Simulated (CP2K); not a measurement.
# SiH3O2F (SMILES O[SiH](O)F): MNDO

What is the vertical singlet–triplet gap of SiH3O2F at MNDO? 

Program for the calculation: CP2K 2026.2.

3 further runs of the same task are left out: 1 that didn't finish, 2 set aside as unsound or not needed.

## Step 1: Starting point

SiH3O2F has 7 atoms, charge 0, and is taken as a singlet. SMILES: `O[SiH](O)F`. The coordinates come from a GFN2-xTB relaxation. This is one conformer, not always the lowest.

Bond lengths: O1–Si2 1.617 Å, Si2–O3 1.603 Å, Si2–F4 1.613 Å, O1–H5 0.952 Å, Si2–H6 1.438 Å, O3–H7 0.954 Å. Angles: O1–Si2–O3 109.4°, O1–Si2–F4 106.1°, O3–Si2–F4 110.4°, O1–Si2–H6 116.7°, O3–Si2–H6 106.7°, F4–Si2–H6 107.6°, Si2–O1–H5 121.2°, Si2–O3–H7 122.1°.

## Step 2: A single-point energy at MNDO

Contents of molecule.xyz:

```xyz
7

O     -0.197480     0.523170    -1.237970
Si    -0.174810    -0.299870     0.153800
O      1.309580    -0.280980     0.758090
F     -1.193970     0.465020     1.143270
H     -1.018930     0.769160    -1.652560
H     -0.578180    -1.679360     0.094580
H      1.853780     0.502870     0.740790
```

Contents of molecule.inp:

```
&GLOBAL
 PROJECT molecule
 RUN_TYPE ENERGY
 PRINT_LEVEL MEDIUM
&END GLOBAL
&FORCE_EVAL
 METHOD QUICKSTEP
 &DFT
  &QS
   METHOD MNDO
   EPS_DEFAULT 1.0E-10
   &SE
    &COULOMB
     CUTOFF [angstrom] 50
     RC_RANGE [angstrom] 0
    &END COULOMB
    &EXCHANGE
     CUTOFF [angstrom] 50
     RC_RANGE [angstrom] 0
    &END EXCHANGE
   &END SE
  &END QS
  # isolated system
  &POISSON
   PERIODIC NONE
   POISSON_SOLVER ANALYTIC
  &END POISSON
  &SCF
   SCF_GUESS ATOMIC
   EPS_SCF 1.0E-06
   MAX_SCF 80
   ADDED_MOS 8
   &DIAGONALIZATION
    ALGORITHM STANDARD
   &END DIAGONALIZATION
   &MIXING
    METHOD DIRECT_P_MIXING
    ALPHA 0.4
   &END MIXING
  &END SCF
  &PRINT
   &MOMENTS
    PERIODIC F
    REFERENCE COM
    MAX_MOMENT 1
   &END MOMENTS
   &MO ON
    ENERGIES T
    OCCUPATION_NUMBERS T
    NDIGITS 6
    &EACH
     QS_SCF 0
    &END EACH
    ADD_LAST NUMERIC
   &END MO
   &HIRSHFELD OFF
   &END HIRSHFELD
  &END PRINT
 &END DFT
 &SUBSYS
  &CELL
   ABC 19 18.4 18.8
   PERIODIC NONE
  &END CELL
  &TOPOLOGY
   COORD_FILE_NAME molecule.xyz
   COORD_FILE_FORMAT XYZ
   &CENTER_COORDINATES
   &END CENTER_COORDINATES
  &END TOPOLOGY
 &END SUBSYS
&END FORCE_EVAL
```

Command:

```bash
$ OMP_NUM_THREADS=1 cp2k.psmp molecule.inp > molecule.out
```

The log of the run (excerpt; [...] marks lines left out):

```text
CP2K| version string:                                       CP2K version 2026.2
[...]
 GLOBAL| Method name                                                        CP2K
[...]
 GLOBAL| Run type                                                         ENERGY
[...]
 *** WARNING in qs_environment.F:2210 :: More added MOs requested than     ***
 *** available. The full set of unoccupied MOs will be used. Use           ***
 *** 'ADDED_MOS -1' to always use all available MOs and to get rid of this ***
[...]
                             - Atoms:                                          7
[...]
                             - Spherical basis functions:                     19
[...]
 Number of electrons:                                                         26
[...]
     1 P_Mix/Diag. 0.40E+00    0.0     0.77393519       -41.0665801568 -4.11E+01
[...]
    16 DIIS/Diag.  0.20E-06    0.0     0.00000021       -46.2751254817 -6.54E-12
  *** SCF run converged in    16 steps ***
  Core-core repulsion energy [eV]:                           1637.90248175276884
  Core Hamiltonian energy [eV]:                             -2147.32579481125003
  Two-electron integral energy [eV]:                        -1499.57377886699487
  Electronic energy [eV]:                                   -2897.11268424474702
  Total energy [eV]:                                        -1259.21020249197863
  Atomic reference energy [eV]:                              1248.44193985003903
  Heat of formation [kcal/mol]:                              -248.32205539541101
[...]
 SE_DIPOLE| Moment [Debye]          0.51905021      -0.03985683       1.33383467
 SE_DIPOLE| Derivative [a.u.]       0.00000000       0.00000000       0.00000000
 ENERGY| Total FORCE_EVAL ( QS ) energy [hartree]            -46.275125481668042
[...]
```

It took 0.91 s on 1 thread of Intel Xeon Platinum 8375C at 2.90GHz (Ice Lake), shared host; peak memory 0.19 GiB.

## Step 3: The triplet

molecule.xyz is that of step 2.

Contents of mol.inp:

```
&GLOBAL
   PROJECT mol
   RUN_TYPE ENERGY
   PRINT_LEVEL MEDIUM
&END GLOBAL

&FORCE_EVAL
   METHOD QUICKSTEP
   &DFT
      CHARGE 0
      MULTIPLICITY 3
      UKS T
      &QS
         METHOD MNDO
         EPS_DEFAULT 1.0E-10
         &SE
            &COULOMB
               CUTOFF [angstrom] 50
               RC_RANGE [angstrom] 0
            &END COULOMB
            &EXCHANGE
               CUTOFF [angstrom] 50
               RC_RANGE [angstrom] 0
            &END EXCHANGE
         &END SE
      &END QS
      &POISSON
         PERIODIC NONE
         POISSON_SOLVER ANALYTIC
      &END POISSON
      &SCF
         SCF_GUESS ATOMIC
         EPS_SCF 1.0E-06
         MAX_SCF 100
         ADDED_MOS 8
         &DIAGONALIZATION
            ALGORITHM STANDARD
         &END DIAGONALIZATION
         &MIXING
            METHOD DIRECT_P_MIXING
            ALPHA 0.4
         &END MIXING
      &END SCF
      &PRINT
         &MOMENTS
            PERIODIC F
            REFERENCE COM
            MAX_MOMENT 1
         &END MOMENTS
         &MO ON
            ENERGIES T
            OCCUPATION_NUMBERS T
            NDIGITS 6
            &EACH
               QS_SCF 0
            &END EACH
            ADD_LAST NUMERIC
         &END MO
         &HIRSHFELD OFF
         &END HIRSHFELD
      &END PRINT
   &END DFT
   &SUBSYS
      &CELL
         ABC [angstrom] 19 18.4 18.8
         PERIODIC NONE
      &END CELL
      &TOPOLOGY
         COORD_FILE_NAME molecule.xyz
         COORD_FILE_FORMAT XYZ
         &CENTER_COORDINATES
         &END CENTER_COORDINATES
      &END TOPOLOGY
   &END SUBSYS
&END FORCE_EVAL
```

Command:

```bash
$ OMP_NUM_THREADS=1 cp2k.psmp mol.inp > mol.out
```

The log of the run (excerpt; [...] marks lines left out):

```text
CP2K| version string:                                       CP2K version 2026.2
[...]
 GLOBAL| Method name                                                        CP2K
[...]
 GLOBAL| Run type                                                         ENERGY
[...]
 *** WARNING in qs_environment.F:2191 :: More ADDED_MOs requested for beta ***
 *** spin than available.                                                  ***
 *** WARNING in qs_environment.F:2210 :: More added MOs requested than     ***
 *** available. The full set of unoccupied MOs will be used. Use           ***
 *** 'ADDED_MOS -1' to always use all available MOs and to get rid of this ***
[...]
                             - Atoms:                                          7
[...]
                             - Spherical basis functions:                     19
[...]
 Number of electrons:                                                         14
[...]
     1 P_Mix/Diag. 0.40E+00    0.0     0.43433235       -41.0665801568 -4.11E+01
[...]
    21 DIIS/Diag.  0.18E-06    0.0     0.00000097       -46.0753851129 -1.21E-11
  *** SCF run converged in    21 steps ***
  Core-core repulsion energy [eV]:                           1637.90248175276884
  Core Hamiltonian energy [eV]:                             -2137.15487336480555
  Two-electron integral energy [eV]:                        -1509.04519806811209
  Electronic energy [eV]:                                   -2891.67747239886148
  Total energy [eV]:                                        -1253.77499064609287
  Atomic reference energy [eV]:                              1248.44193985003903
  Heat of formation [kcal/mol]:                              -122.98308271627471
[...]
 SE_DIPOLE| Moment [Debye]          0.61351909      -0.29573120       1.40529104
 SE_DIPOLE| Derivative [a.u.]       0.00000000       0.00000000       0.00000000
 ENERGY| Total FORCE_EVAL ( QS ) energy [hartree]            -46.075385112911448
[...]
```

Run time: 0.97 s. Hardware: 1 thread of Intel Xeon Platinum 8375C at 2.90GHz (Ice Lake), shared host; peak memory 0.19 GiB.

## Step 4: Results

Level: MNDO.

| quantity | value |
| --- | --- |
| singlet: total energy | -46.27513 Eh |
| singlet: dipole moment | 1.43 D |
| singlet: HOMO energy | -12.27 eV |
| singlet: LUMO energy | 1.71 eV |
| singlet: HOMO–LUMO gap | 13.99 eV |
| singlet: heat of formation | -248.3 kcal/mol |
| triplet: total energy | -46.07539 Eh |
| triplet: dipole moment | 1.56 D |
| triplet: HOMO energy (highest over α and β) | -7.40 eV |
| triplet: LUMO energy (lowest over α and β) | -3.72 eV |
| triplet: heat of formation | -123.0 kcal/mol |
| vertical energy of the triplet above the singlet | 5.435 eV |

What this shows: At this shape the triplet lies 5.44 eV (524 kJ/mol) above the singlet.
